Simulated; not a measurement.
# 288-atom supercell of wurtzite ZnO

What do PBEsol, HSE06 and r²SCAN give for the perfect crystal in this cell, and at what cost?

Program: an electronic-structure code, PAW, plane waves. These are calculated values, not measurements.

## 1. Starting point

288 atoms (144 Zn, 144 O); a = 12.920 Å, b = 16.783 Å, c = 15.644 Å, α = 90.00°, β = 90.00°, γ = 90.00°.

The runs, in order: (2) PBEsol single point at the single k point (¼, ¼, ¼), on 1 × NVIDIA GB300 Max-Q with 8 threads of Arm Neoverse-V2; (3) HSE06 single point at the single k point (¼, ¼, ¼), on 1 × NVIDIA GB300 Max-Q with 8 threads of Arm Neoverse-V2; (4) r²SCAN single point at the single k point (¼, ¼, ¼), on 1 × NVIDIA GB300 Max-Q with 8 threads of Arm Neoverse-V2.

## 2. PBEsol on the given atoms

Contents of in.yaml:

```yaml
crystal:
  lattice:
    - [12.919696, 0.000000, 0.000000]
    - [0.000000, 16.783178, 0.000000]
    - [0.000000, 0.000000, 15.643557]
  atoms:
    - { symbol: Zn, position: [0.125000, 0.055556, 0.166180] }
    - { symbol: Zn, position: [0.125000, 0.055556, 0.499514] }
    - { symbol: Zn, position: [0.125000, 0.055556, 0.832847] }
    - { symbol: Zn, position: [0.000000, 0.222222, 0.166180] }
    # ... 284 atom lines left out here ...
  symmetry: { detect: false }
kpoints:
  mp_grid: { grid: [1, 1, 1], shift: [0.25, 0.25, 0.25] }
hamiltonian:
  xc: pbesol
scf:
  occupations: { method: fermi_dirac, width: 0.01 }
output:
  forces: true
  eigenvalues: true
  stress: true
  populations: true
  eigenstates: { kpoints: [[0.25, 0.25, 0.25]], e_range: [-6.0, 6.0], localisation: true }
```

The run is started by

```sh
> dft run in.yaml --threads 8 --pin off --max-ram 118750MiB --runs-dir r --events-out ev --progress --plain --backend cuda --devices 0,
```

The log of this run was not kept. Its report gave:

| item | value |
| --- | --- |
| plane waves | 66351 |
| k points | 1 |
| bands | 1584 |
| electrons | 2592 |
| SCF iterations | 10 |
| free energy (eV) | -553266.6014 |
| E at zero smearing (eV) | -553266.6014 |
| Fermi energy (eV) | 7.841 |
| largest force (eV/Å) | 0.001 on atom 154 |
| pressure (GPa) | 0.00 |

Run time: 52 s. Hardware: 1 × NVIDIA GB300 Max-Q with 8 threads of Arm Neoverse-V2, shared host; peak host memory 9.8 GiB.

Top filled level 7.176 eV, lowest empty level 8.506 eV: 1.33 eV apart at the single k point (¼, ¼, ¼).

Frontier states and how far they spread:

| level (eV) | spin | filling | atoms sharing it | main element | its share | largest atom |
| --- | --- | --- | --- | --- | --- | --- |
| -0.19 | both | 2.00 | 251.9 | O | 0.69 | – |
| -0.18 | both | 2.00 | 257.4 | O | 0.67 | – |
| -0.17 | both | 2.00 | 256.8 | O | 0.67 | – |
| -0.11 | both | 2.00 | 256.9 | O | 0.67 | – |
| -0.11 | both | 2.00 | 256.2 | O | 0.68 | – |
| -0.07 | both | 2.00 | 252.3 | O | 0.69 | – |
| 0.00 | both | 2.00 | 255.3 | O | 0.68 | – |
| 1.33 | both | 0.00 | 285.8 | O | 0.54 | – |

## 3. HSE06 single point

Edit in.yaml of step 2 so:

```diff
@@ -15,3 +15,3 @@
 hamiltonian:
-  xc: pbesol
+  xc: hse06
 scf:
@@ -21,3 +21,2 @@
   eigenvalues: true
-  stress: true
   populations: true
```

The run is started by

```sh
> dft run in.yaml --threads 8 --pin off --max-ram 118750MiB --runs-dir r --events-out ev --progress --plain --backend cuda --devices 0,
```

The log of this run was not kept. Its report gave:

| item | value |
| --- | --- |
| plane waves | 66351 |
| k points | 1 |
| bands | 1584 |
| electrons | 2592 |
| SCF iterations | 17 |
| outer exchange loops | 2 |
| free energy (eV) | -559685.5837 |
| E at zero smearing (eV) | -559685.5837 |
| Fermi energy (eV) | 7.557 |
| largest force (eV/Å) | 0.014 on atom 216 |

Run time: 21 min. Hardware: 1 × NVIDIA GB300 Max-Q with 8 threads of Arm Neoverse-V2, shared host; peak host memory 26 GiB.

At the single k point (¼, ¼, ¼) the filled levels end at 6.037 eV and the empty ones begin at 9.077 eV, a spacing of 3.04 eV.

The states next to the gap (eigenstates.tsv), from the top filled level:

| level (eV) | spin | filling | atoms sharing it | main element | its share | largest atom |
| --- | --- | --- | --- | --- | --- | --- |
| -0.19 | both | 2.00 | 235.8 | O | 0.74 | – |
| -0.18 | both | 2.00 | 230.8 | O | 0.75 | – |
| -0.18 | both | 2.00 | 235.6 | O | 0.74 | – |
| -0.12 | both | 2.00 | 235.6 | O | 0.74 | – |
| -0.11 | both | 2.00 | 235.1 | O | 0.74 | – |
| -0.07 | both | 2.00 | 231.6 | O | 0.75 | – |
| 0.00 | both | 2.00 | 234.4 | O | 0.74 | – |
| 3.04 | both | 0.00 | 287.9 | Zn | 0.51 | – |

## 4. Single point with r²SCAN

Edit in.yaml of step 3 so:

```diff
@@ -15,3 +15,3 @@
 hamiltonian:
-  xc: hse06
+  xc: r2scan
 scf:
```

The run is started by

```sh
> dft run in.yaml --threads 8 --pin off --max-ram 118750MiB --runs-dir r --events-out ev --progress --plain --backend cuda --devices 0,
```

The log of this run was not kept. Its report gave:

| item | value |
| --- | --- |
| plane waves | 86023 |
| k points | 1 |
| bands | 1584 |
| electrons | 2592 |
| SCF iterations | 10 |
| free energy (eV) | -560869.4043 |
| E at zero smearing (eV) | -560869.4043 |
| Fermi energy (eV) | 7.859 |
| largest force (eV/Å) | 0.005 on atom 155 |

Run time: 56 s. Hardware: 1 × NVIDIA GB300 Max-Q with 8 threads of Arm Neoverse-V2, shared host; peak host memory 16 GiB.

At the single k point (¼, ¼, ¼) the filled levels end at 6.962 eV and the empty ones begin at 8.756 eV, a spacing of 1.79 eV.

Frontier states and how far they spread:

| level (eV) | spin | filling | atoms sharing it | main element | its share | largest atom |
| --- | --- | --- | --- | --- | --- | --- |
| -0.19 | both | 2.00 | 253.3 | O | 0.68 | – |
| -0.18 | both | 2.00 | 258.6 | O | 0.67 | – |
| -0.17 | both | 2.00 | 258.0 | O | 0.67 | – |
| -0.11 | both | 2.00 | 258.1 | O | 0.67 | – |
| -0.11 | both | 2.00 | 257.5 | O | 0.67 | – |
| -0.07 | both | 2.00 | 254.0 | O | 0.68 | – |
| 0.00 | both | 2.00 | 256.7 | O | 0.67 | – |
| 1.79 | both | 0.00 | 287.9 | O | 0.51 | – |

## 5. What came out

| level | time | top filled to lowest empty (eV) | energy (eV/atom) | pressure (GPa) |
| --- | --- | --- | --- | --- |
| PBEsol | 52 s (GPU) | 1.33 | -1921.0646 | 0.00 |
| HSE06 | 21 min (GPU) | 3.04 | -1943.3527 | - |
| r²SCAN | 56 s (GPU) | 1.79 | -1947.4632 | - |

**Reading.** At the same k points, PBEsol gives a spacing 1.71 eV smaller and r²SCAN gives a spacing 1.25 eV smaller than the 3.04 eV of HSE06. Exact exchange costs time: HSE06 ran about 24 times as long as PBEsol on the same kind of device. With one k point the spacing samples only the states that fold onto it, so it can exceed the gap over the zone.
